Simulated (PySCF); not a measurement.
**One shape, several levels: VNH3ClO2 (SMILES [NH2][V](=[O])([OH])[Cl])**

We compute a comparison of 6 runs (HF/STO-3G, HF/3-21G, HF/def2-SVP, B3LYP/6-31G*, CAM-B3LYP/6-31G**) of VNH3ClO2. The job is set up through a Python script.

The calculation is run with PySCF 2.14.0.

## 1. The structure to begin with

VNH3ClO2 has 8 atoms, charge 0, and is taken as a singlet. SMILES: `[NH2][V](=[O])([OH])[Cl]`. The shape is that of a PBE0-D4/def2-TZVP optimisation. This is one conformer, not always the lowest.

Bond lengths: N1–V2 1.808 Å, V2–O3 1.547 Å, V2–O4 1.765 Å, V2–Cl5 2.174 Å, N1–H6 1.011 Å, N1–H7 1.009 Å, O4–H8 0.962 Å. Angles: N1–V2–O3 105.7°, N1–V2–O4 112.6°, N1–V2–Cl5 108.5°, O3–V2–O4 108.7°, O3–V2–Cl5 112.2°, O4–V2–Cl5 109.2°, V2–N1–H6 123.6°, V2–N1–H7 124.3°, V2–O4–H8 120.5°, H6–N1–H7 112.1°.

## 2. Energy and gradient at HF/STO-3G (run 1)

Input file run.py:

```python
from pyscf import gto, scf

mol = gto.M(
    atom='''
N       -0.707100       1.066000       0.159200
V        0.602700      -0.176200       0.064800
O        1.578700       0.156800       1.218100
O       -0.002000      -1.818900       0.291700
Cl       1.554100      -0.027300      -1.884800
H       -1.493500       1.099600      -0.475500
H       -0.739900       1.806800       0.843600
H       -0.700800      -2.164000      -0.272900
''',
    spin=0,
    basis='sto-3g',
    charge=0,
    max_memory=1860,
    verbose=4,
)

myscf = scf.RHF(mol)
myscf.conv_tol = 1e-10
myscf.kernel()
if not myscf.converged:
    myscf = myscf.newton().run(myscf.mo_coeff, myscf.mo_occ)

etot = myscf.e_tot
print('E(%s) = %.9f' % ('HF', etot))
grad = myscf.nuc_grad_method().kernel()
myscf.analyze()
```

Command:

```
$ OMP_NUM_THREADS=1 python run.py
```

Output:

```text
PySCF version 2.14.0

[... 89 lines left out ...]
DFT Exchange-Correlation Energy =      -95.804332261830268
[... 10 lines left out ...]
MO #9   energy= -15.3024984219353  occ= 2
[... 8 lines left out ...]
MO #18  energy= -1.25435420000168  occ= 2
[... 8 lines left out ...]
MO #27  energy= -0.438068941144999 occ= 2
[... 8 lines left out ...]
MO #36  energy= 0.244349122141409  occ= 0
[... 8 lines left out ...]
MO #45  energy= 0.798830991802579  occ= 0
[... 56 lines left out ...]
Dipole moment(X, Y, Z, Debye): -3.76820,  0.27075,  0.69061
```

Wall time 3.6 s (1 thread of Intel Xeon Platinum 8375C at 2.90GHz (Ice Lake), shared host); peak memory 0.12 GiB.

## 3. Energy and gradient at HF/3-21G (run 2)

Input file input.py:

```python
from pyscf import gto, scf

mol = gto.M(
    atom='''
N     -1.336225     2.014448     0.300844
V      1.138938    -0.332970     0.122454
O      2.983311     0.296309     2.301875
O     -0.003779    -3.437223     0.551233
Cl     2.936823    -0.051590    -3.561756
H     -2.822306     2.077943    -0.898565
H     -1.398208     3.414357     1.594173
H     -1.324320    -4.089367    -0.515706
''',
    verbose=3,
    basis='3-21g',
    unit='bohr',
    max_memory=1860,
)

calc0 = scf.RHF(mol)
calc0.conv_tol = 1e-10
calc0.kernel()
if not calc0.converged:
    calc0 = calc0.newton().run(calc0.mo_coeff, calc0.mo_occ)

etot = calc0.e_tot
print('E(%s) = %.9f' % ('HF', etot))
grad = calc0.nuc_grad_method().kernel()
calc0.analyze()
```

Command:

```
$ OMP_NUM_THREADS=1 python input.py
```

Output:

```text
converged SCF energy = -1600.40712135762
[... 17 lines left out ...]
MO #8   energy= -20.2989388981075  occ= 2
[... 12 lines left out ...]
MO #21  energy= -1.07404611878967  occ= 2
[... 12 lines left out ...]
MO #34  energy= 0.0342586358618524 occ= 0
[... 12 lines left out ...]
MO #47  energy= 0.375327269554695  occ= 0
[... 12 lines left out ...]
MO #60  energy= 1.69197422942573   occ= 0
[... 12 lines left out ...]
MO #73  energy= 3.23970032275646   occ= 0
[... 9 lines left out ...]
Dipole moment(X, Y, Z, Debye): -5.18253,  1.03153,  0.39033
```

Wall time 3.9 s (1 thread of Intel Xeon Platinum 8375C at 2.90GHz (Ice Lake), shared host); peak memory 0.15 GiB.

Runs 3 to 5 aren't shown in full; the table further down has their settings and results.

## 4. Energy and gradient at CAM-B3LYP/6-31G(d,p) (spherical functions) (run 6)

Input file run.py:

```python
from pyscf import gto, dft

mol = gto.M(
    atom='''
N     -1.336225     2.014448     0.300844
V      1.138938    -0.332970     0.122454
O      2.983311     0.296309     2.301875
O     -0.003779    -3.437223     0.551233
Cl     2.936823    -0.051590    -3.561756
H     -2.822306     2.077943    -0.898565
H     -1.398208     3.414357     1.594173
H     -1.324320    -4.089367    -0.515706
''',
    unit='bohr',
    max_memory=1860,
    spin=0,
    verbose=4,
    charge=0,
    basis='6-31g**',
)

calc0 = dft.RKS(mol, xc='cam-b3lyp')
calc0.grids.level = 5
calc0.conv_tol = 1e-10
calc0.kernel()
if not calc0.converged:
    calc0 = calc0.newton().run(calc0.mo_coeff, calc0.mo_occ)

e_final = calc0.e_tot
print('Final energy', e_final)
grad = calc0.nuc_grad_method().kernel()
calc0.analyze()
```

Command:

```
$ OMP_NUM_THREADS=1 python run.py
```

Output:

```text
PySCF version 2.14.0

[... 115 lines left out ...]
MO #9   energy= -14.4352420685059  occ= 2
[... 19 lines left out ...]
MO #29  energy= -0.421263757811904 occ= 2
[... 19 lines left out ...]
MO #49  energy= 0.354337514572157  occ= 0
[... 19 lines left out ...]
MO #69  energy= 1.1178937735567    occ= 0
[... 19 lines left out ...]
MO #89  energy= 2.01347321888784   occ= 0
[... 19 lines left out ...]
MO #109 energy= 3.51910899604986   occ= 0
[... 120 lines left out ...]
Dipole moment(X, Y, Z, Debye): -4.48719,  0.89015, -0.09744
```

It took 2 min on 1 thread of Intel Xeon Platinum 8375C at 2.90GHz (Ice Lake), shared host; peak memory 1.1 GiB.

## 5. Overview of the runs

```csv
run,level,integration grid,Cartesian functions,energy (Eh),dipole moment (D),HOMO energy (eV),LUMO energy (eV),wall time
1,HF/STO-3G,–,no,-1591.140492,3.84,-9.42,5.94,3.6 s
2,HF/3-21G,–,no,-1600.407121,5.30,-11.78,0.93,3.9 s
3,HF/def2-SVP,–,no,-1607.864278,4.52,-11.70,0.97,14 s
4,B3LYP/6-31G* (spherical functions),5,no,-1611.296970,4.56,-7.98,-2.95,48 s
5,B3LYP/6-31G* (Cartesian functions),5,yes,-1611.315617,4.55,-7.95,-2.82,50 s
6,CAM-B3LYP/6-31G** (spherical functions),5,no,-1611.239291,4.58,-9.60,-1.62,2 min
```

## 6. Results

| quantity | value |
| --- | --- |
| run 6: total energy | -1611.23929 Eh |
| run 6: dipole moment | 4.58 D |
| run 6: HOMO energy | -9.60 eV |
| run 6: LUMO energy | -1.62 eV |
| run 6: HOMO–LUMO gap | 7.98 eV |
| run 6: largest force on an atom | 0.821 eV/Å |

What this shows: The dipole moment (its size) runs from 3.84 D (HF/STO-3G) to 5.30 D (HF/3-21G). The HOMO–LUMO gap runs from 5.04 eV (B3LYP/6-31G*) to 15.36 eV (HF/STO-3G). The two ends differ in method and basis. Totals of different functionals can't be ranked against each other. In run 1 the basis is minimal, so the values are rough. All runs together took 4 min, the longest 2 min.
